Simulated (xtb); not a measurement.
# C3H6AlBr (SMILES C=[C](C)[AlH][Br]): GFN2-xTB

Aim: a geometry optimisation of C3H6AlBr. 

Program for the calculation: xtb 6.7.1.

7 further runs of the same task are left out: 7 set aside as unsound or not needed.

## Step 1: The molecule

C3H6AlBr has 11 atoms, charge 0, and is taken as a singlet. As SMILES, `C=[C](C)[AlH][Br]`. The shape comes from GFN2-xTB, which is rough for such elements, and wasn't checked as a minimum. This is one conformer, not always the lowest. The run starts from this shape.

Bond lengths: C1–C2 1.335 Å, C2–C3 1.503 Å, C2–Al4 1.978 Å, Al4–Br5 2.254 Å, C1–H6 1.087 Å, C1–H7 1.082 Å, C3–H8 1.091 Å, C3–H9 1.091 Å, C3–H10 1.090 Å, Al4–H11 1.534 Å. Some angles: C1–C2–C3 122.6°, C1–C2–Al4 109.3°, C3–C2–Al4 128.1°, C2–Al4–Br5 126.8°, C2–C1–H6 119.9°, C2–C1–H7 124.2°, C2–C3–H8 110.4°, C2–C3–H9 109.8°, C2–C3–H10 111.5°, C2–Al4–H11 117.3°.

## Step 2: A geometry optimisation at GFN2-xTB

start.xyz reads:

```xyz
11

C      0.226300     0.383160     1.435620
C     -0.078260     0.093640     0.168920
C     -1.354470     0.548600    -0.481310
Al     1.390870    -0.961620    -0.631400
Br     1.542570    -1.659320    -2.768970
H      1.158420     0.024460     1.864120
H     -0.404900     0.963740     2.094760
H     -1.146140     1.008220    -1.448330
H     -2.001460    -0.310550    -0.665110
H     -1.889360     1.261990     0.144890
H      2.556450    -1.352320     0.286810
```

Run with:

```console
xtb start.xyz --opt vtight > run.log 2> xtb.err
```

Log:

```text
* xtb version 6.7.1
[...]
          :  # basis functions                  38          :
[...]
          :  # electrons                        28          :
[...]
          :  Hamiltonian                  GFN2-xTB          :
[...]
          :  net charge                          0          :
          :  unpaired electrons                  0          :
[...]
   *** convergence criteria satisfied after 16 iterations ***
[...]
   *** GEOMETRY OPTIMIZATION CONVERGED AFTER 19 ITERATIONS ***
[...]
   *** convergence criteria satisfied after 3 iterations ***
[...]
         ::                     SUMMARY                     ::
         :::::::::::::::::::::::::::::::::::::::::::::::::::::
         :: total energy             -14.659095568119 Eh    ::
         :: gradient norm              0.000068303900 Eh/a0 ::
         :: HOMO-LUMO gap              4.209215389778 eV    ::
         ::.................................................::
         :: SCC energy               -14.838113415097 Eh    ::
         :: -> isotropic ES            0.031155724434 Eh    ::
         :: -> anisotropic ES          0.001891593869 Eh    ::
         :: -> anisotropic XC         -0.007952983728 Eh    ::
         :: -> dispersion             -0.006825203832 Eh    ::
         :: repulsion energy           0.179017846978 Eh    ::
         :: add. restraining           0.000000000000 Eh    ::
         :: total charge              -0.000000000000 e     ::
         :::::::::::::::::::::::::::::::::::::::::::::::::::::
[...]
        14        2.0000           -0.3948613             -10.7447 (HOMO)
        15                         -0.2401755              -6.5355 (LUMO)
[...]
     #   Z          covCN         q      C6AA      α(0)
     1   6 C        2.984    -0.081    30.011     8.986
     2   6 C        2.796    -0.091    30.260     9.011
     3   6 C        3.758    -0.097    22.410     6.749
     4  13 Al       2.666     0.370    93.739    19.761
     5  35 Br       0.793    -0.173   189.442    22.191
     6   1 H        0.925     0.046     2.369     2.407
     7   1 H        0.925     0.038     2.476     2.461
     8   1 H        0.924     0.051     2.307     2.375
     9   1 H        0.924     0.051     2.306     2.375
    10   1 H        0.925     0.041     2.431     2.438
    11   1 H        0.884    -0.155     7.989     4.424
[...]
     #   Z sym  total        # sym  WBO       # sym  WBO       # sym  WBO
 ---------------------------------------------------------------------------
     1   6 C    3.992 --     2 C    1.857     7 H    0.965     6 H    0.939
                             4 Al   0.163
     2   6 C    3.924 --     1 C    1.857     3 C    1.012     4 Al   0.949
     3   6 C    3.997 --     2 C    1.012    10 H    0.979     9 H    0.962
                             8 H    0.962
     4  13 Al   3.448 --     5 Br   1.327     2 C    0.949    11 H    0.874
                             1 C    0.163
     5  35 Br   1.423 --     4 Al   1.327
     6   1 H    0.998 --     1 C    0.939
     7   1 H    0.996 --     1 C    0.965
     8   1 H    0.997 --     3 C    0.962
     9   1 H    0.997 --     3 C    0.962
    10   1 H    0.997 --     3 C    0.979
[...]
molecular dipole:
                 x           y           z       tot (Debye)
 q only:       -0.432       0.338       0.339
   full:       -0.531       0.709       1.369       4.145
molecular quadrupole (traceless):
[...]
          | TOTAL ENERGY              -14.659095568119 Eh   |
          | GRADIENT NORM               0.000068303900 Eh/α |
          | HOMO-LUMO GAP               4.209215389778 eV   |
           -------------------------------------------------
[...]
```

Standard error:

```text
normal termination of xtb
```

Wall time 0.18 s (1 thread of Intel Xeon at 2.70GHz, shared host).

Steps, from the record of the run:

| step | energy from the first frame kept (eV) |
| --- | --- |
| 0 | 0.0000 |
| 1 | 0.0002 |
| 2 | -0.0001 |
| 3 | -0.0001 |
| 4 | -0.0002 |
| 5 | -0.0003 |
| 6 | -0.0004 |
| 7 | -0.0006 |
| 8 | -0.0007 |
| 9 | -0.0009 |
| 10 | -0.0010 |
| 11 | -0.0011 |
| 12 | -0.0011 |
| 13 | -0.0011 |
| 14 | -0.0011 |
| 15 | -0.0012 |
| 16 | -0.0012 |
| 17 | -0.0012 |
| 18 | -0.0012 |

After the run. Bond lengths: C1–C2 1.334 Å, C2–C3 1.503 Å, C2–Al4 1.979 Å, Al4–Br5 2.255 Å, C1–H6 1.087 Å, C1–H7 1.082 Å, C3–H8 1.091 Å, C3–H9 1.091 Å, C3–H10 1.090 Å, Al4–H11 1.535 Å. Some angles: C1–C2–C3 122.6°, C1–C2–Al4 109.3°, C3–C2–Al4 128.1°, C2–Al4–Br5 127.0°, C2–C1–H6 119.9°, C2–C1–H7 124.2°, C2–C3–H8 110.1°, C2–C3–H9 110.1°, C2–C3–H10 111.5°, C2–Al4–H11 117.2°.

## Step 3: Results

Level: GFN2-xTB.

| quantity | value |
| --- | --- |
| total energy at the end | -14.65910 Eh |
| dipole moment | 4.14 D |
| HOMO energy | -10.74 eV |
| LUMO energy | -6.54 eV |
| HOMO–LUMO gap | 4.21 eV |
| dispersion energy | -17.92 kJ/mol |
| mean polarisability (D4 model) | 83.2 bohr³ |

At the final geometry: Bond lengths: C1–C2 1.334 Å, C2–C3 1.503 Å, C2–Al4 1.979 Å, Al4–Br5 2.255 Å, C1–H6 1.087 Å, C1–H7 1.082 Å, C3–H8 1.091 Å, C3–H9 1.091 Å, C3–H10 1.090 Å, Al4–H11 1.535 Å. Some angles: C1–C2–C3 122.6°, C1–C2–Al4 109.3°, C3–C2–Al4 128.1°, C2–Al4–Br5 127.0°, C2–C1–H6 119.9°, C2–C1–H7 124.2°, C2–C3–H8 110.1°, C2–C3–H9 110.1°, C2–C3–H10 111.5°, C2–Al4–H11 117.2°. The optimisation took 19 steps and changed the energy by -0.001 eV.
